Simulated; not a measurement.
# ClF2H3Si2: harmonic frequencies at the relaxed geometry from a Python script

A script is to give harmonic frequencies at the relaxed geometry; the system is ClF2H3Si2. SMILES: F[Si](F)([SiH3])Cl.

Computed with an electronic-structure code through its Python package. Level of theory: r2SCAN/def2-SVP.

### Step 1. The system

Bond lengths: F1–Si2 1.645 Å, Si2–F3 1.604 Å, Si2–Si4 2.237 Å, Si2–Cl5 2.059 Å, Si4–H6 1.515 Å, Si4–H7 1.526 Å, Si4–H8 1.508 Å. Angles: F1–Si2–F3 107.5°, F1–Si2–Si4 112.5°, F1–Si2–Cl5 108.6°, F3–Si2–Si4 110.1°, F3–Si2–Cl5 108.1°, Si4–Si2–Cl5 110.0°, Si2–Si4–H6 114.9°, Si2–Si4–H7 112.6°, Si2–Si4–H8 113.1°, H6–Si4–H7 104.7°, H6–Si4–H8 105.1°, H7–Si4–H8 105.7°.

The script holds or builds the structure itself.

### Step 2. Script

File freq_clf2h3si2.py:

```python
# -*- coding: utf-8 -*-
"""Vibrations of ClF2H3Si2."""

import dft as az
import numpy as np

BASIS_SET = "def2-SVP"
XC = "r2scan"


def main():
    geometry_ang = [
        ("F", (1.6831, -0.6276, 1.4903)),
        ("Si", (1.0929, -0.2613, -0.0003)),
        ("F", (1.3984, -1.5107, -0.9592)),
        ("Si", (-1.1029, 0.1671, 0.0288)),
        ("Cl", (2.1178, 1.3686, -0.7294)),
        ("H", (-1.5133, 1.3359, 0.9012)),
        ("H", (-1.9219, -1.0101, 0.5493)),
        ("H", (-1.662, 0.4811, -1.3365)),
    ]
    geometry = az.Crystal.molecule()
    for symbol, xyz in geometry_ang:
        geometry = geometry.atom(symbol, xyz)

    calculation = (
        geometry.calculation()
        .basis(gaussian=BASIS_SET)
        .functional(XC)
        .accuracy("medium")
    )
    symbols = [site.symbol for site in geometry.cartesian_sites]
    start = np.array([site.position_ang for site in geometry.cartesian_sites], dtype=float)
    r = calculation.relax(force_tolerance=0.003).run(threads=1, backend="cpu").report
    end = np.array(r["positions_ang"])

    print("bond        before    after (A)")
    for i, j in [(0, 1), (1, 2), (1, 3), (1, 4), (3, 5), (3, 6), (3, 7)]:
        d0, d1 = (np.linalg.norm(xyz[i] - xyz[j]) for xyz in (start, end))
        print(f"{symbols[i]}{i}-{symbols[j]}{j}".ljust(10), f"{d0:8.4f} {d1:8.4f}")

    # same settings at the minimum
    minimum = az.Crystal.molecule()
    for symbol, xyz in zip(symbols, end):
        minimum = minimum.atom(symbol, xyz.tolist())
    vibrating = (
        minimum.calculation()
        .basis(gaussian=BASIS_SET)
        .functional(XC)
        .accuracy("medium")
        .phonons(temperatures=(100, 500, 100))
    )
    vib = vibrating.run(threads=1, backend="cpu").report["vibrations"]
    sums = vib["harmonic_sums"]
    modes = [m["omega_inv_cm"] for m in sums["modes_at_gamma"] if m["rigid_motion"] == "no"]
    for number, w in enumerate(modes, start=1):
        print(f"mode {number:2d} {w:9.1f} 1/cm {w / 8065.544 * 1000:8.2f} meV")
    print("imaginary modes:", sum(w < 0 for w in modes), " zero-point energy:", round(sums["zero_point_energy_ev"], 4), "eV")
    print("T (K)   F_vib (eV)   S_vib (meV/K)   C_vib (meV/K)")
    for row in zip(sums["temperatures_k"], sums["vibrational_free_energy_ev"], vib["entropy_ev_per_k"], vib["heat_capacity_ev_per_k"]):
        print(f"{row[0]:6.1f} {row[1]:11.4f} {1000 * row[2]:13.4f} {1000 * row[3]:15.4f}")


if __name__ == "__main__":
    main()
```

### Step 3. Running it

Launch:

```console
python freq_clf2h3si2.py
```

What it wrote:

```text
bond        before    after (A)
F0-Si1       1.6445   1.6139
Si1-F2       1.6043   1.6139
Si1-Si3      2.2374   2.3260
Si1-Cl4      2.0588   2.0514
Si3-H5       1.5151   1.4915
Si3-H6       1.5256   1.4918
Si3-H7       1.5084   1.4915
mode  1     103.0 1/cm    12.77 meV
mode  2     104.3 1/cm    12.93 meV
mode  3     131.8 1/cm    16.34 meV
mode  4     224.9 1/cm    27.88 meV
mode  5     261.3 1/cm    32.39 meV
mode  6     284.2 1/cm    35.24 meV
mode  7     438.4 1/cm    54.36 meV
mode  8     513.7 1/cm    63.69 meV
mode  9     520.0 1/cm    64.48 meV
mode 10     611.2 1/cm    75.78 meV
mode 11     846.3 1/cm   104.93 meV
mode 12     892.0 1/cm   110.59 meV
mode 13     919.6 1/cm   114.02 meV
mode 14     925.1 1/cm   114.69 meV
mode 15     957.1 1/cm   118.67 meV
mode 16    2228.1 1/cm   276.24 meV
mode 17    2243.4 1/cm   278.15 meV
mode 18    2244.4 1/cm   278.28 meV
imaginary modes: 0  zero-point energy: 0.8957 eV
T (K)   F_vib (eV)   S_vib (meV/K)   C_vib (meV/K)
 100.0      0.8892        0.1957          0.3143
 200.0      0.8541        0.5026          0.5894
 300.0      0.7896        0.7834          0.7992
 400.0      0.6984        1.0352          0.9498
 500.0      0.5835        1.2593          1.0580
```

It took 94 s on 1 thread of AMD EPYC 9R45 (Zen 5), shared host; peak memory 0.23 GiB.

Lines on the test bed's own set-up are left out of the output.

A comment line of the script is reworded here; the code is as run.

### Step 4. Run by run

One row for each of the 2 runs:

```
run  kind of run  energy from run 1 (eV)  SCF cycles in all  CPU time (s)
  1   relaxation                  0.0000                 75            21
  2      phonons                  0.0000                305            72
```

### Step 5. The relaxation of run 1, step by step

Step by step:

```csv
step,energy from step 1 (eV),largest force component (eV/Å)
1,0.0000,2.3247
2,-0.1189,0.6599
3,-0.1368,0.2601
4,-0.1377,0.1296
5,-0.1389,0.0302
6,-0.1390,0.0145
7,-0.1390,0.0008
```

Step 1 is the start.

Before: Bond lengths: F1–Si2 1.645 Å, Si2–F3 1.604 Å, Si2–Si4 2.237 Å, Si2–Cl5 2.059 Å, Si4–H6 1.515 Å, Si4–H7 1.526 Å, Si4–H8 1.508 Å. Angles: F1–Si2–F3 107.5°, F1–Si2–Si4 112.5°, F1–Si2–Cl5 108.6°, F3–Si2–Si4 110.1°, F3–Si2–Cl5 108.1°, Si4–Si2–Cl5 110.0°, Si2–Si4–H6 114.9°, Si2–Si4–H7 112.6°, Si2–Si4–H8 113.1°, H6–Si4–H7 104.7°, H6–Si4–H8 105.1°, H7–Si4–H8 105.7°.

After: Bond lengths: F1–Si2 1.614 Å, Si2–F3 1.614 Å, Si2–Si4 2.326 Å, Si2–Cl5 2.051 Å, Si4–H6 1.491 Å, Si4–H7 1.492 Å, Si4–H8 1.491 Å. Angles: F1–Si2–F3 106.4°, F1–Si2–Si4 111.5°, F1–Si2–Cl5 107.8°, F3–Si2–Si4 111.5°, F3–Si2–Cl5 107.8°, Si4–Si2–Cl5 111.6°, Si2–Si4–H6 108.3°, Si2–Si4–H7 109.8°, Si2–Si4–H8 108.3°, H6–Si4–H7 110.2°, H6–Si4–H8 110.0°, H7–Si4–H8 110.2°.

### Step 6. Vibrations

Frequencies (cm⁻¹; negative: imaginary): 103, 104, 132, 225, 261, 284, 438, 514, 520, 611, 846, 892, 920, 925, 957, 2228, 2243, 2244.

### Step 7. Results

| quantity | value |
| --- | --- |
| runs compared | 2 |
| moves of the relaxation of run 1 | 6 |
| energy gained in run 1 | 0.139 eV |
| last largest force component of run 1 | 0.0008 eV/Å |
| highest frequency | 2244 cm⁻¹ |
| imaginary modes | 0 |
| zero-point energy | 0.896 eV |

Run 1: After 6 moves the largest shift is 0.099 Å, of atom 4 (Si). All frequencies are real, so the geometry is a minimum. The values are harmonic; measured fundamentals also hold anharmonic shifts, mostly downward for stretches. The frequencies are harmonic and unscaled, in a modest basis. The result belongs to the one conformer reached from this start, and soft torsions count as harmonic oscillators.
